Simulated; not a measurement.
**SnSe2: a closer look at a trial structure**

Aim: for this structure of SnSe2, get its elastic tensor and see how the gap depends on the functional.

Method: DFT PBE, scalar-relativistic, plane waves, PAW, unless a step names another level.

2 further runs of the same task are left out: 1 that didn't finish, 1 set aside as unsound or not needed.

**1. The system as given**

The structure is triclinic, space group P-1 (No. 2). Conventional cell: a = 3.870 Å, b = 3.870 Å, c = 7.662 Å, α = 75.90°, β = 87.82°, γ = 60.01°. Sn (site symmetry -1) has 6 Se at 2.74 to 2.75 Å as nearest neighbours. Around Se (site symmetry 1) lie 3 Sn at 2.74 to 2.75 Å.

Structure file:

```cif
data_structure
_symmetry_space_group_name_H-M 'P 1'
_symmetry_Int_Tables_number 1
_cell_length_a 3.8703
_cell_length_b 3.8708
_cell_length_c 7.6625
_cell_angle_alpha 78.140
_cell_angle_beta 75.897
_cell_angle_gamma 59.990
_cell_volume 95.93
loop_
_atom_site_label
_atom_site_type_symbol
_atom_site_fract_x
_atom_site_fract_y
_atom_site_fract_z
_atom_site_occupancy
Sn1 Sn 0.00000 0.00000 0.00000 1
Se1 Se 0.74677 0.71406 0.78441 1
Se2 Se 0.25323 0.28594 0.21559 1
```

The cell was relaxed beforehand at this level, from a generated guess; it is a trial structure. At a tolerance of 0.02 Å it has space group P-1 (No. 2); it has 31.98 Å³/atom, an uncorrected energy of -0.34 eV/atom over the elements and, on its mesh, gap 0.66 eV.

**2. Elastic constants, atoms relaxed**

File input.yaml:

```yaml
crystal:
  lattice:
    - [3.8704718032, 0.0031586779, -0.0106889428]
    - [1.9325755622, 3.3527419009, 0.0746170731]
    - [1.8545629704, 0.8019997458, 7.3888368018]
  atoms:
    - { symbol: Sn, position: [0.0, 0.0, 0.0] }
    - { symbol: Se, position: [0.7376679731, 0.7296174789, 0.7837567466] }
    - { symbol: Se, position: [0.2623320269, 0.2703825211, 0.2162432534] }
basis:
  ecutwfc: 420
kpoints:
  mp_grid: { grid: [8, 8, 4] }
hamiltonian:
  xc: pbe
scf:
  occupations: { method: fixed }
output:
  forces: true
  stress: true
  eigenvalues: true
elastic:
  mode: relaxed_ion
  stencil: two_point
```

On the command line:

```
dft run input.yaml --threads 1 --pin off --max-ram 2560MiB --backend cpu --events-out ev --progress --plain --runs-dir out
```

Standard output, cut to the lines that bear on the results:

```text
Warning: RAYON_NUM_THREADS=1 ignored (pool sized by the plan → 1); use --threads N
[...]
Pseudopotentials: kind: paw
Pseudopotential: Sn, paw, valence charge 14, recommended cutoff 420 eV (normal), Sn.paw
Pseudopotential: Se, paw, valence charge 16, recommended cutoff 420 eV (normal), Se.paw
Functional definition: PBE
[...]
Crystal: 3 atoms, lattice volume = 95.656 Å³
Basis set: ecut = 420 eV, 1883 PW (Γ), exchange–correlation on 54×54×108 points (8 copies of the dense FFT grid, shifted against one another)
Bands: 28, of which v1, the nominal top of the filled ones, is band 23 counted from 1 (22 counted from 0)
Symmetry: 2 space group operations
Space group: P-1 (ITA 2), of the structure as read, at distance tolerance 4.6e-5 Å
k-points: 132 of 256
[...]
SCF iter   1: F=—  HF=-16963.392883 eV  |F-HF|=—  |Δ(HF+E_count)|=         —  Δρ=1.36e-3  dr2=2.99e-3  ethr=1.77e-3  ⟨swp⟩=5.0  Hψ=13478  notcnv=0  defer=390
[...]
relax step   1: F+E_penalty+E_count = -16963.39232231 eV  Δ(F+E_penalty+E_count) = +0.000e0 eV  max|allowed force component| = 1.224e-4 eV/Å  Δτ_max = 0.0000 Å  (11 SCF iters, accepted)
[...]
relax step   2: F+E_penalty+E_count = -16963.39222540 eV  Δ(F+E_penalty+E_count) = -1.418e-5 eV  max|allowed force component| = 1.476e-4 eV/Å  Δτ_max = 0.0013 Å  (9 SCF iters, accepted)
[...]
  strain η (Voigt 33):  stress-route row diagonal C_33 = 1.82 GPa, energy-path curvature d²(F+E_count+ΔE)/dδ²/Ω₀ = 1.87 GPa
         δ    σ_33 (GPa)             F (eV)   n_scf  n_hpsi   n_pw
    -2.000e-3      -0.0031      -16963.3923190       5   43130   1890   relax 3 steps, max|allowed force component| 2.01e-5 eV/Å
     2.000e-3       0.0042      -16963.3923207       5   43580   1898   relax 4 steps, max|allowed force component| 1.50e-5 eV/Å
  strain η (Voigt 23):  stress-route row diagonal C_44 = 0.21 GPa, energy-path curvature d²(F+E_count+ΔE)/dδ²/Ω₀ = 0.25 GPa
         δ    σ_23 (GPa)             F (eV)   n_scf  n_hpsi   n_pw
    -2.000e-3      -0.0024      -16963.3923185       5   42966   1895   relax 4 steps, max|allowed force component| 5.69e-7 eV/Å
     2.000e-3      -0.0016      -16963.3923235       5   43846   1895   relax 3 steps, max|allowed force component| 3.59e-7 eV/Å
  strain η (Voigt 13):  stress-route row diagonal C_55 = 0.02 GPa, energy-path curvature d²(F+E_count+ΔE)/dδ²/Ω₀ = 0.06 GPa
         δ    σ_13 (GPa)             F (eV)   n_scf  n_hpsi   n_pw
    -2.000e-3      -0.0001      -16963.3923203       5   43599   1892   relax 4 steps, max|allowed force component| 4.26e-7 eV/Å
     2.000e-3      -0.0000      -16963.3923229       5   44582   1894   relax 4 steps, max|allowed force component| 1.04e-5 eV/Å
  strain η (Voigt 12):  stress-route row diagonal C_66 = 30.22 GPa, energy-path curvature d²(F+E_count+ΔE)/dδ²/Ω₀ = 30.25 GPa
         δ    σ_12 (GPa)             F (eV)   n_scf  n_hpsi   n_pw
    -2.000e-3      -0.0605      -16963.3922850       5   44228   1892   relax 3 steps, max|allowed force component| 2.20e-6 eV/Å
     2.000e-3       0.0604      -16963.3922853       5   43341   1893   relax 4 steps, max|allowed force component| 7.38e-7 eV/Å
```

It took 6.1 min on 1 thread of AMD EPYC 9R45 (Zen 5), shared host; peak memory 0.7 GiB.

**3. Level of theory: r2SCAN**

File input.yaml:

```yaml
crystal:
  lattice:
    - [3.8703039189, 0.0035941564, -0.0022797348]
    - [1.9328939159, 3.353587289, 0.025199741]
    - [1.8707508438, 0.6839121723, 7.3990847698]
  atoms:
    - { symbol: Sn, position: [0.0, 0.0, 0.0] }
    - { symbol: Se, position: [0.7467673591, 0.7140581742, 0.7844069939] }
    - { symbol: Se, position: [0.2532326409, 0.2859418258, 0.2155930061] }
basis:
  ecutwfc: 500
kpoints:
  mp_grid: { grid: [8, 8, 4] }
  band_path:
    path:
      - [[0.0, 0.0, 0.0], [0.0, 0.0, -0.5]]
      - [[0.0, -0.5, 0.0], [0.0, 0.0, 0.0], [-0.5, 0.0, 0.0]]
      - [[-0.5, -0.5, -0.5], [0.0, 0.0, 0.0], [-0.5, -0.5, 0.0]]
      - [[-0.5, 0.0, -0.5], [0.0, 0.0, 0.0], [0.0, -0.5, -0.5]]
    npoints: 14
hamiltonian:
  xc: r2scan
scf:
  occupations: { method: gaussian, width: 0.02 }
  n_extra_bands: 7
output:
  forces: true
  stress: true
  eigenvalues: true
  populations: true
  dos: { projected: true, de: 0.02, nscf_kmesh: { grid: [12, 12, 6] } }
  bader: true
  write_density: true
  write_potential: true
  elf: true
  volumetric_format: npy
```

On the command line:

```
dft run input.yaml --threads 1 --pin off --max-ram 2560MiB --backend cpu --events-out ev --progress --plain --runs-dir out
```

Standard output:

```text
Warning: RAYON_NUM_THREADS=1 ignored (pool sized by the plan → 1); use --threads N
scf.n_extra_bands = 7 over 23 filled bands (N_el = 46.0): the run solves 30 bands
Engine: dft, x86_64-unknown-linux-gnu
Pseudopotentials: kind: paw
Pseudopotential: Sn, paw, valence charge 14, recommended cutoff 500 eV (meta_gga), Sn.paw
Pseudopotential: Se, paw, valence charge 16, recommended cutoff 500 eV (meta_gga), Se.paw
Functional definition: r2SCAN
  parameter k0 = 0.174
  parameter k1 = 0.065
  parameter a1 = 4.9479
  exchange = r2scan_x(k0 = k0, k1 = k1, a1 = a1)
  correlation = r2scan_c
Crystal: 3 atoms, lattice volume = 95.929 Å³
Basis set: ecut = 500 eV, 2409 PW (Γ), exchange–correlation on 120×120×240 points (64 copies of the dense FFT grid, shifted against one another)
Bands: 30, of which v1, the nominal top of the filled ones, is band 23 counted from 1 (22 counted from 0)
Symmetry: 2 space group operations
Space group: P-1 (ITA 2), of the structure as read, at distance tolerance 4.6e-5 Å
k-points: 132 of 256
Non-local potential: Sn, projectors of the file, l = 0: 2, l = 1: 2, l = 2: 2, l = 3: 2
Non-local potential: Se, projectors of the file, l = 0: 2, l = 1: 2, l = 2: 3, l = 3: 1
PAW form: soft (Blöchl's): semilocal exchange-correlation on the pseudo side does not see the compensation charge
PAW frozen core: Sn, regenerated for the run's functional (the file was generated under x = pbe(κ = 0.804, μ = 0.2195149727645171), c = pbe(β = 0.06672455060314922))
PAW frozen core: Se, regenerated for the run's functional (the file was generated under x = pbe(κ = 0.804, μ = 0.2195149727645171), c = pbe(β = 0.06672455060314922))
PAW one-centre angular grid: Sn, 590 points (default); XC on 249 of its mesh's 2787 points in the sphere
PAW one-centre angular grid: Se, 590 points (default); XC on 160 Gauss nodes
Initial density: superposition of atomic densities (neutral atoms: chi_scale 0, normalization atom), corrected by the library's trained network
Initial wavefunctions: pseudopotential atomic-orbital guess
Functional: x = r2scan, c = r2scan; τ floored in thin density (d = 2e-4 eV/Å³)
SCF iter   1: F=—  HF=-16996.120133 eV  |F-HF|=—  |Δ(HF+E_count)|=         —  Δρ=5.64e-3  dr2=5.64e-2  dr2_τ=5.89e-3  ethr=1.77e-3  ⟨swp⟩=6.8  Hψ=18306  notcnv=0
preconditioner: auto → Resta (q_TF=auto, 2.414 Å⁻¹)  ε∞=2.2  [insulator: Δε(μ)=0.956 eV  Ē_g=17.761 eV  σ=0.020 eV  W_gap=1.00  n_scr=28 (ndim 8)  ℏωp=19.3 eV  f_vac=0.234  D(μ)=0.00/eV (n_scr^D=0)  ε∞_Penn≈2.2]
SCF iter   2: F=—  HF=-16996.129710 eV  |F-HF|=—  |Δ(HF+E_count)|=   9.58e-3  Δρ=2.46e-3  dr2=3.23e-3  dr2_τ=2.47e-4  ethr=1.23e-4  ⟨swp⟩=3.8  Hψ=8505  notcnv=0  defer=296
SCF iter   3: F=—  HF=-16996.130582 eV  |F-HF|=—  |Δ(HF+E_count)|=   8.72e-4  Δρ=1.12e-3  dr2=7.69e-4  dr2_τ=1.37e-5  ethr=7.02e-6  ⟨swp⟩=3.0  Hψ=5622  notcnv=0  defer=296
SCF iter   4: F=—  HF=-16996.130739 eV  |F-HF|=—  |Δ(HF+E_count)|=   1.56e-4  Δρ=1.45e-4  dr2=1.95e-5  dr2_τ=7.60e-7  ethr=1.67e-6  ⟨swp⟩=2.0  Hψ=4942  notcnv=0  defer=296
SCF iter   5: F=—  HF=-16996.130740 eV  |F-HF|=—  |Δ(HF+E_count)|=   1.24e-6  Δρ=4.20e-5  dr2=1.41e-6  dr2_τ=3.13e-8  ethr=4.24e-8  ⟨swp⟩=2.0  Hψ=6700  notcnv=0  defer=296
SCF iter   6: F=—  HF=-16996.130741 eV  |F-HF|=—  |Δ(HF+E_count)|=   1.53e-6  Δρ=9.08e-6  dr2=1.43e-7  dr2_τ=1.67e-9  ethr=3.07e-9  ⟨swp⟩=3.0  Hψ=6645  notcnv=0  defer=296
SCF iter   7: F=-16996.130741 eV  HF=-16996.130741 eV  |F-HF|=5.62e-9  |Δ(HF+E_count)|=   9.77e-8  Δρ=2.89e-6  dr2=1.59e-8  dr2_τ=2.41e-10  ethr=2.17e-10  ⟨swp⟩=14.3  Hψ=26855  notcnv=0
SCF 1 converged in 7 iterations: F = -16996.130741 eV  dr2 = 1.59e-8
NSCF: frozen V_eff on 102 k-points
NSCF: frozen V_eff on 436 k-points
SCF converged after 7 iterations
Free energy (F): -16996.130741 eV
Harris-Foulkes:  -16996.130741 eV  (|F-HF|=5.62e-9)
Internal energy: -16996.130741 eV  (E = F + TS)
E sigma→0 (E₀):  -16996.130741 eV
Fermi energy:    5.403135 eV
--- Per-component energies (eV) ---
  E_band       = -1018.497499
  E_kinetic    = 422.566974
  E_local      = -7586.009938  (includes V_loc(G=0)·N_el)
  E_nonlocal   = -1221.949083
  E_hartree    = 3810.736711
  E_xc         = -568.529012
  E_vxc        = -312.551528  (∫ρ·V_xc dr)
  E_paw        = -8014.982593  (= ΣΔE_a)
  E_vpaw       = 41.053536  (= ΣTr[D̂ρ^β])
  E_aug_tail   = -0.000416  (compensation charges beyond the density's cutoff)
  E_vtau       = 16.922100  (kinetic-family band-sum trace: ∫τ·v_τ [+ j·A + Jᵃ·Aᵃ] dr)
  E_ewald      = -3835.169162
  E_core_change = -2.794221  (= ΣΔE_core)
  E_smearing   = -0.000000  (= −TS)
  E_closure    = 0.000000  (closes the sum)
  Σ components = -16996.130741   (vs F -16996.130741, Δ=0.00e0)
--- Forces (eV/Å), atoms counted from 1 ---
  atom   1  Sn     0.00000000     0.00000000     0.00000000
  atom   2  Se     0.00218007     0.00154136     0.27783445
  atom   3  Se    -0.00218007    -0.00154136    -0.27783445
  max |Σ_I F_I| component: 0.00e0 eV/Å
--- Stress (GPa, compression-positive) ---
       -1.600632      -0.008919      -0.010806
       -0.008919      -1.580613       0.011468
       -0.010806       0.011468      -1.856114
  P = ⅓ Tr σ = -1.6791 GPa (-16.791 kbar)
--- Band table (eV; the first three rows and the last of 132) ---
  k-point 0: bands = ["-42.4509", "-42.4509", "-42.4509", "-42.4509", "-42.4213", "-42.4210", "-42.4210", "-42.4207", "-42.4086", "-42.4084", "-16.8833", "-16.8832", "-16.8445", "-16.8368", "-16.8367", "-8.8849", "-7.5313", "-0.7016", "4.2203", "4.4532", "4.4562", "4.8292", "4.8378", "6.5085", "8.5360", "9.8849", "9.9044", "12.2263", "14.3021", "14.3145"]
  k-point 1: bands = ["-42.4509", "-42.4509", "-42.4509", "-42.4509", "-42.4213", "-42.4210", "-42.4210", "-42.4207", "-42.4086", "-42.4084", "-16.8833", "-16.8832", "-16.8445", "-16.8368", "-16.8367", "-8.8746", "-7.5519", "-0.6120", "3.8671", "4.4448", "4.4503", "4.8401", "4.8414", "6.8621", "8.5167", "9.8954", "9.9040", "12.3767", "14.2753", "14.3573"]
  k-point 2: bands = ["-42.4509", "-42.4509", "-42.4509", "-42.4509", "-42.4213", "-42.4210", "-42.4210", "-42.4207", "-42.4086", "-42.4084", "-16.8833", "-16.8832", "-16.8445", "-16.8368", "-16.8367", "-8.8640", "-7.5727", "-0.5162", "3.5667", "4.4352", "4.4466", "4.8431", "4.8524", "7.1635", "8.4903", "9.9000", "9.9096", "12.5859", "14.0523", "14.3871"]
  k-point 131: bands = ["-42.4509", "-42.4508", "-42.4504", "-42.4503", "-42.4213", "-42.4211", "-42.4211", "-42.4209", "-42.4082", "-42.4082", "-16.9310", "-16.8620", "-16.8569", "-16.8210", "-16.8153", "-7.3871", "-7.0076", "-2.0272", "0.6465", "2.6981", "2.7281", "4.0873", "4.5887", "6.0988", "9.5511", "11.0207", "11.2037", "11.4847", "14.0838", "14.5100"]
--- Löwdin populations: 3 sites ---
  site symbol       q [e]
     0     Sn     13.2776
     1     Se     16.2960
     2     Se     16.2960
  spilling = 0.002834 (of n_electrons = 46.000000)
--- Bader charges: 3 sites ---
  site symbol  charge [e]  shift [e]
     0     Sn      1.3592     0.0018
     1     Se     -0.6796     0.0009
     2     Se     -0.6796     0.0009
  estimated error of the sums over rays = 1.7e-4 e
```

Wall time 67 s (1 thread of AMD EPYC 9R45 (Zen 5), shared host); peak memory 1.2 GiB.

Site by site:

```tsv
atom	Löwdin electrons	Bader charge (e)	Bader volume (Å³)
Sn1	13.28	+1.36	17.3
Se2	16.30	-0.68	36.6
Se3	16.30	-0.68	36.6
```

bands.tsv at the labelled points (eV, zero at the valence-band top; the bands nearest the gap):

```tsv
point	band 20	band 21	band 22	band 23	band 24	band 25	band 26	band 27
Γ	-0.47	-0.47	-0.10	-0.09	1.58	3.61	4.96	4.98
X	-0.49	-0.48	-0.08	-0.08	2.24	3.56	4.97	4.98
Y	-2.31	-2.20	-0.78	-0.34	1.18	4.53	6.28	6.37
Γ	-0.47	-0.47	-0.10	-0.09	1.58	3.61	4.96	4.98
Z	-2.25	-2.20	-0.83	-0.34	1.17	4.60	6.16	6.27
R	-2.23	-2.20	-0.84	-0.34	1.17	4.62	6.09	6.28
Γ	-0.47	-0.47	-0.10	-0.09	1.58	3.61	4.96	4.98
T	-2.23	-2.21	-0.48	-0.29	0.94	4.45	5.93	5.97
U	-2.22	-2.21	-0.48	-0.30	0.94	4.46	5.89	5.98
Γ	-0.47	-0.47	-0.10	-0.09	1.58	3.61	4.96	4.98
V	-2.22	-2.15	-0.54	-0.29	0.95	4.54	5.72	6.01
```

Highest filled and lowest empty level along the path:

```
distance (1/Å)  highest filled (eV)  lowest empty (eV)
          0.00                -0.09               1.58
          0.12                -0.09               1.72
          0.24                -0.08               2.00
          0.36                -0.08               2.21
          0.49                -0.33               1.20
          0.76                -0.21               1.72
          1.03                -0.03               2.42
          1.30                -0.07               1.68
          1.57                -0.01               2.19
          1.84                -0.10               2.14
          2.11                -0.29               1.38
          2.32                -0.34               1.17
          2.59                -0.25               1.53
          2.86                -0.06               2.31
          3.13                -0.04               1.93
          3.41                -0.03               1.93
          3.69                -0.04               2.30
          3.96                -0.21               1.39
          4.24                -0.29               0.94
          4.45                -0.25               1.20
          4.73                -0.08               2.10
          5.01                -0.01               2.20
          5.29                -0.07               1.69
          5.57                -0.02               2.45
          5.85                -0.17               1.65
          6.14                -0.29               0.98
```

States per cell in windows of 1 eV, from dos.tsv and pdos.tsv (zero at the valence-band top):

```csv
from,to,total,Sn 5s,Sn 5p,Se 4p
-7,-6,1.34,0.73,0.00,0.46
-6,-5,0.51,0.20,0.00,0.19
-5,-4,0.43,0.00,0.15,0.26
-4,-3,1.52,0.01,0.46,0.98
-3,-2,2.49,0.02,0.59,1.79
-2,-1,1.59,0.01,0.23,1.31
-1,0,3.94,0.01,0.08,3.78
0,1,0.03,0.00,0.00,0.03
1,2,0.90,0.30,0.02,0.54
2,3,1.10,0.37,0.03,0.66
3,4,0.04,0.00,0.03,0.00
4,5,1.21,0.01,0.74,0.24
5,6,2.96,0.00,1.63,0.78
```

Below -7 eV lie 34 or so more states.

Density in a lattice plane of the grid's cell (edges 3.87 and 7.66 Å, at 0.000 of the third edge), which holds Sn.

Values in e/Å³, 12 rows by 6 columns:
```
 2.93  1.34  0.27  0.19  0.21  0.52
 0.20  0.20  0.25  0.41  0.40  0.24
 0.07  0.05  0.14  0.41  0.52  0.23
 0.04  0.02  0.04  0.14  0.24  0.13
 0.01  0.01  0.01  0.03  0.05  0.04
 0.01  0.01  0.01  0.01  0.01  0.01
 0.01  0.04  0.05  0.03  0.01  0.01
 0.04  0.13  0.24  0.14  0.04  0.02
 0.07  0.23  0.52  0.41  0.14  0.05
 0.20  0.24  0.40  0.41  0.25  0.20
 2.93  0.52  0.21  0.19  0.27  1.34
16.84  2.87  0.20  0.10  0.20  2.87
```
Columns run along the first of these edges and rows up along the second, over one cell in 6 and 12 even steps from the bottom left corner. Atoms in the plane (fractional): Sn at (0.00, 0.00).

ELF in the same plane.

Ten even steps from '0' (0.00) to '9' (0.80):
```
002333233331
223356666533
223468888863
222478999974
200268999985
200047999986
200025899986
100002578874
000000023421
000000000000
012432000000
147887520000
268999852000
268999974000
258999986200
247999987422
236888886432
233566665332
013333233320
001321112310
```
Columns run along the first of these edges and rows up along the second, over one cell in 12 and 20 even steps from the bottom left corner. Atoms in the plane (fractional): Sn at (0.00, 0.00).

Both are smooth fields of the valence electrons: close to the nuclei they are not physical.

Maxima of ELF outside the ion cores: 0.88 beside Se, off the lines to its neighbours, 0.9 Å from Se; 0.81 on the Se–Sn line, 1.0 Å from Se.

(Continued in part 2 of 2.)
